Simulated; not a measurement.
**TiAsSe: what a guessed cell relaxes into**

Aim: relax a trial structure of TiAsSe and see where it ends.

Method: DFT PBE, scalar-relativistic, plane waves, PAW.

**1. The structure to begin with**

Symmetry: Pmmn, No. 59, orthorhombic system. Conventional cell: a = 4.177 Å, b = 4.213 Å, c = 6.475 Å, α = 90.00°, β = 90.00°, γ = 90.00°. Ti (site symmetry mm2) is surrounded by 4 Se at 2.11 to 2.57 Å and 2 As at 3.05 Å. Around As (site symmetry mm2) lie 1 Se at 2.75 Å and 4 As at 3.04 Å and 2 Ti at 3.05 Å. Around Se (site symmetry mm2) lie 4 Ti at 2.11 to 2.57 Å.

Structure file:

```cif
data_structure
_symmetry_space_group_name_H-M 'Pmmn:1'
_symmetry_Int_Tables_number 59
_cell_length_a 4.1766
_cell_length_b 4.2125
_cell_length_c 6.4753
_cell_angle_alpha 90.000
_cell_angle_beta 90.000
_cell_angle_gamma 90.000
_cell_volume 113.93
loop_
_atom_site_label
_atom_site_type_symbol
_atom_site_symmetry_multiplicity
_atom_site_Wyckoff_symbol
_atom_site_fract_x
_atom_site_fract_y
_atom_site_fract_z
_atom_site_occupancy
Ti1 Ti 2 b 0.00000 0.50000 0.60500 1
As1 As 2 a 0.50000 0.50000 0.94900 1
Se1 Se 2 a 0.50000 0.50000 0.37300 1
```

A structure generator made this guess: species swapped into a database cell of CuAgSe (Pmmn, No. 59), with Ti on the Cu sites and As on the Ag sites. The dimensions are guesses.

**2. The guess as it stands, on a coarse mesh**

Input file input.yaml:

```yaml
crystal:
  lattice:
    - [4.17659624, 0.0, 0.0]
    - [0.0, 4.21251276, 0.0]
    - [0.0, 0.0, 6.47526313]
  atoms:
    - { symbol: Ti, position: [0.0, 0.5, 0.60500001], spin: 1.0 }
    - { symbol: Ti, position: [0.5, 0.0, 0.39499999], spin: 1.0 }
    - { symbol: As, position: [0.5, 0.5, 0.94900001] }
    - { symbol: As, position: [0.0, 0.0, 0.05099999] }
    - { symbol: Se, position: [0.5, 0.5, 0.37300004] }
    - { symbol: Se, position: [0.0, 0.0, 0.62699996] }
basis:
  ecutwfc: 420
kpoints:
  mp_grid: { grid: [4, 4, 4] }
hamiltonian:
  xc: pbe
scf:
  occupations: { method: gaussian, width: 0.1 }
  lower_state_search: "off"
output:
  forces: true
  stress: true
  eigenvalues: true
  populations: true
magnetization:
  spin_polarized: true
```

Run with:

```bash
> dft run input.yaml --threads 1 --pin off --max-ram 2560MiB --backend cpu --events-out ev --progress --plain --runs-dir out
```

The program printed, shortened:

```text
Warning: RAYON_NUM_THREADS=1 ignored (pool sized by the plan → 1); use --threads N
[...]
Pseudopotentials: kind: paw
Pseudopotential: Ti, paw, valence charge 12, recommended cutoff 420 eV (normal), Ti.paw
Pseudopotential: As, paw, valence charge 15, recommended cutoff 420 eV (normal), As.paw
Pseudopotential: Se, paw, valence charge 16, recommended cutoff 420 eV (normal), Se.paw
Functional definition: PBE
[...]
Crystal: 6 atoms, lattice volume = 113.926 Å³
Basis set: ecut = 420 eV, 2195 PW (Γ), exchange–correlation on 60×60×90 points (8 copies of the dense FFT grid, shifted against one another)
Bands: 53, of which v1, the nominal top of the filled ones, is band 43 counted from 1 (42 counted from 0)
Symmetry: 8 space group operations
Space group: Pmmn (ITA 59), of the structure as read, at distance tolerance 4.8e-5 Å
[...]
WARN: the starting moments were not kept: the SCF closed with an absolute magnetisation of 8.2e-6 μB, where they sum to 2 μB in size (2 sites). That is at most 0.1 of that sum. Measured as dr2_m measures the in/out step, that magnetisation stands 4.0e-12 eV from none, at or under the [...]
--- Forces (eV/Å), atoms counted from 1 ---
  atom   1  Ti     0.00000000     0.00000000    -1.12742085
  atom   2  Ti     0.00000000     0.00000000     1.12742085
  atom   3  As     0.00000000     0.00000000    -0.37931243
  atom   4  As     0.00000000     0.00000000     0.37931243
  atom   5  Se     0.00000000     0.00000000    -1.48898068
  atom   6  Se     0.00000000     0.00000000     1.48898068
[...]
--- Stress (GPa, compression-positive) ---
       -6.340993       0.000000       0.000000
        0.000000      71.360692       0.000000
        0.000000       0.000000       7.166839
  P = ⅓ Tr σ = 24.0622 GPa (240.622 kbar)
--- Band table (eV; the first three rows and the last of 54) ---
[...]
--- Löwdin populations: 6 sites ---
  site symbol       q [e]    m [muB]
     0     Ti     11.6391    -0.0000
     1     Ti     11.6391    -0.0000
     2     As     15.2226     0.0000
     3     As     15.2226     0.0000
     4     Se     15.9566    -0.0000
     5     Se     15.9566    -0.0000
  spilling = 0.004225 (of n_electrons = 86.000000)
```

It took 65 s on 1 thread of Intel Xeon at 2.50GHz (Skylake/Cascade Lake), shared host; peak memory 0.58 GiB.

By site:

```csv
atom,Löwdin electrons
Ti1,11.64
Ti2,11.64
As3,15.22
As4,15.22
Se5,15.96
Se6,15.96
```

The Löwdin counts miss 0.36 of the 86 electrons, which the atomic orbitals do not span, so they are no charges.

The probe gives pressure 24.1 GPa, largest force 1.49 eV/Å, gap on this mesh none (metal). A guess like this is first relaxed loosely on the coarse mesh.

(Part 1 of 4 ends here.)
